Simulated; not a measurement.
**InAs: a listed cell, distorted in several ways**

A set of self-consistent runs on InAs under swapped elements, distortions that keep the symmetry, other functionals, to map its energy surface near the listed cell.

Program: an electronic-structure code. Level of theory: DFT PBE, scalar-relativistic, plane waves, PAW. These are calculated values, not measurements.

## 1. Starting point

Symmetry: P6_3mc, No. 186, hexagonal system. The conventional cell has a = 4.311 Å, b = 4.311 Å, c = 7.089 Å, α = 90.00°, β = 90.00°, γ = 120.00°. Around In (site symmetry 3m) lie 4 As at 2.64 to 2.65 Å. As (site symmetry 3m) has 4 In at 2.64 to 2.65 Å as nearest neighbours.

Structure file:

```cif
data_structure
_symmetry_space_group_name_H-M 'P 1'
_symmetry_Int_Tables_number 1
_cell_length_a 4.3114
_cell_length_b 4.3114
_cell_length_c 7.0888
_cell_angle_alpha 90.000
_cell_angle_beta 90.000
_cell_angle_gamma 120.000
_cell_volume 114.11
loop_
_atom_site_label
_atom_site_type_symbol
_atom_site_fract_x
_atom_site_fract_y
_atom_site_fract_z
_atom_site_occupancy
In1 In 0.66667 0.33333 0.50059 1
In2 In 0.33333 0.66667 0.00059 1
As1 As 0.66667 0.33333 0.87491 1
As2 As 0.33333 0.66667 0.37491 1
```

The structure comes from the Materials Project (structure only).

## 2. Substitution of an element, cell strained: As → Sb, first probe

What differs from the listed cell: Sb takes all sites of As, and lengths are scaled by 1.046 as a first guess of the size; strain xx, yy, zz, yz, xz, xy = -2.3, -2.3, -2.3, +0.0, +0.0, +0.0 %.

Contents of input.yaml:

```yaml
crystal:
  lattice:
    - [4.4063094659, 0.0, 0.0]
    - [-2.203154733, 3.8159759344, 0.0]
    - [0.0, 0.0, 7.2448358243]
  atoms:
    - { symbol: In, position: [0.6666666667, 0.3333333333, 0.50058814] }
    - { symbol: In, position: [0.3333333333, 0.6666666667, 0.00058814] }
    - { symbol: Sb, position: [0.6666666667, 0.3333333333, 0.87491186] }
    - { symbol: Sb, position: [0.3333333333, 0.6666666667, 0.37491186] }
basis:
  ecutwfc: 420
kpoints:
  mp_grid: { grid: [6, 6, 4] }
hamiltonian:
  xc: pbe
scf:
  occupations: { method: gaussian, width: 0.1 }
output:
  forces: true
  stress: true
  eigenvalues: true
```

## 3. One element swapped, cell strained: As → Sb

input.yaml, as its differences from that of step 2:

```diff
@@ -13,3 +13,3 @@
 kpoints:
-  mp_grid: { grid: [6, 6, 4] }
+  mp_grid: { grid: [9, 9, 6] }
 hamiltonian:
@@ -17,3 +17,3 @@
 scf:
-  occupations: { method: gaussian, width: 0.1 }
+  occupations: { method: gaussian, width: 0.02 }
 output:
```

## 4. Functional and cell changed: LDA

Contents of input.yaml:

```yaml
crystal:
  lattice:
    - [4.3245063556, 0.0, 0.0]
    - [-2.1622531778, 3.7451323628, 0.0]
    - [0.0, 0.0, 6.472344786]
  atoms:
    - { symbol: In, position: [0.6666666667, 0.3333333333, 0.4653211684] }
    - { symbol: In, position: [0.3333333333, 0.6666666667, -0.0346788316] }
    - { symbol: As, position: [0.6666666667, 0.3333333333, 0.9101788316] }
    - { symbol: As, position: [0.3333333333, 0.6666666667, 0.4101788316] }
basis:
  ecutwfc: 420
kpoints:
  mp_grid: { grid: [12, 12, 6] }
hamiltonian:
  xc: lda
scf:
  occupations: { method: gaussian, width: 0.1 }
output:
  forces: true
  stress: true
  eigenvalues: true
```

## 5. Substitution of an element, cell strained: In → Ga, first probe

Contents of input.yaml:

```yaml
crystal:
  lattice:
    - [3.9535009957, 0.0, 0.0]
    - [-1.9767504979, 3.4238322961, 0.0]
    - [0.0, 0.0, 7.1089878041]
  atoms:
    - { symbol: Ga, position: [0.6666666667, 0.3333333333, 0.479427957] }
    - { symbol: Ga, position: [0.3333333333, 0.6666666667, -0.020572043] }
    - { symbol: As, position: [0.6666666667, 0.3333333333, 0.896072043] }
    - { symbol: As, position: [0.3333333333, 0.6666666667, 0.396072043] }
basis:
  ecutwfc: 420
kpoints:
  mp_grid: { grid: [6, 6, 4] }
hamiltonian:
  xc: pbe
scf:
  occupations: { method: gaussian, width: 0.1 }
output:
  forces: true
  stress: true
  eigenvalues: true
```

## 6. Substitution of an element, cell strained: In → Ga

input.yaml, as its differences from that of step 5:

```diff
@@ -13,3 +13,3 @@
 kpoints:
-  mp_grid: { grid: [6, 6, 4] }
+  mp_grid: { grid: [9, 9, 4] }
 hamiltonian:
@@ -17,3 +17,3 @@
 scf:
-  occupations: { method: gaussian, width: 0.1 }
+  occupations: { method: gaussian, width: 0.02 }
 output:
@@ -22 +22,2 @@
   eigenvalues: true
+  populations: true
```

## 7. A change within the space group

Contents of input.yaml:

```yaml
crystal:
  lattice:
    - [4.3062260209, 0.0, 0.0]
    - [-2.1531130105, 3.7293011285, 0.0]
    - [0.0, 0.0, 6.9739472536]
  atoms:
    - { symbol: In, position: [0.6666666667, 0.3333333333, 0.4864813513] }
    - { symbol: In, position: [0.3333333333, 0.6666666667, -0.0135186487] }
    - { symbol: As, position: [0.6666666667, 0.3333333333, 0.8890186487] }
    - { symbol: As, position: [0.3333333333, 0.6666666667, 0.3890186487] }
basis:
  ecutwfc: 420
kpoints:
  mp_grid: { grid: [12, 12, 6] }
hamiltonian:
  xc: pbe
scf:
  occupations: { method: gaussian, width: 0.1 }
output:
  forces: true
  stress: true
  eigenvalues: true
```

Before running it: what results should come out? Wanted: for each run, case; energy; pressure; largest force.

As calculated:

```
step                                                case  energy (meV/atom)  pressure (GPa)  largest force (eV/Å)  gap on the mesh (eV)
                                listed cell, run earlier                  0             1.9                  0.00                  0.00
   3         one element swapped, cell strained: As → Sb                n/a            10.3                  0.04                  0.46
   4                    functional and cell changed: LDA                n/a             2.8                  1.14                  0.00
   6  substitution of an element, cell strained: In → Ga                n/a             3.7                  1.36                  0.71
   7                     a change within the space group              +58.5             3.5                  0.98                  0.00
```

Energies are counted from the listed cell, with the smearing taken to zero. Other atoms or functionals have another zero of energy (n/a). A gap of 0.00 means none on the mesh at this level.

In words: At the listed geometry the pressure is 1.9 GPa and the largest force 0.00 eV/Å: not this functional's equilibrium. The comparable points lie above the listed cell. Spin-orbit coupling is left out, which matters for the bands of Sb.

These are semilocal Kohn-Sham gaps, which aren't the measured quantity. Such gaps usually fall short of the measured ones; spin-orbit coupling, left out here, narrows gaps with Sb, so the two errors partly cancel. Real InAs has a narrow gap, which semilocal functionals close or nearly close; near the undistorted cell a metallic reading is the functional's, not the solid's.

Wall-clock times with 4 atoms in the input: PBE single point (6 runs), 3.9 to 18 s each; LDA single point, 16 s. They ran on one thread of Intel Xeon Platinum 8488C (Sapphire Rapids), where recorded. This isn't a like-for-like benchmark. Some hosts were shared with other jobs. The program was a development build.
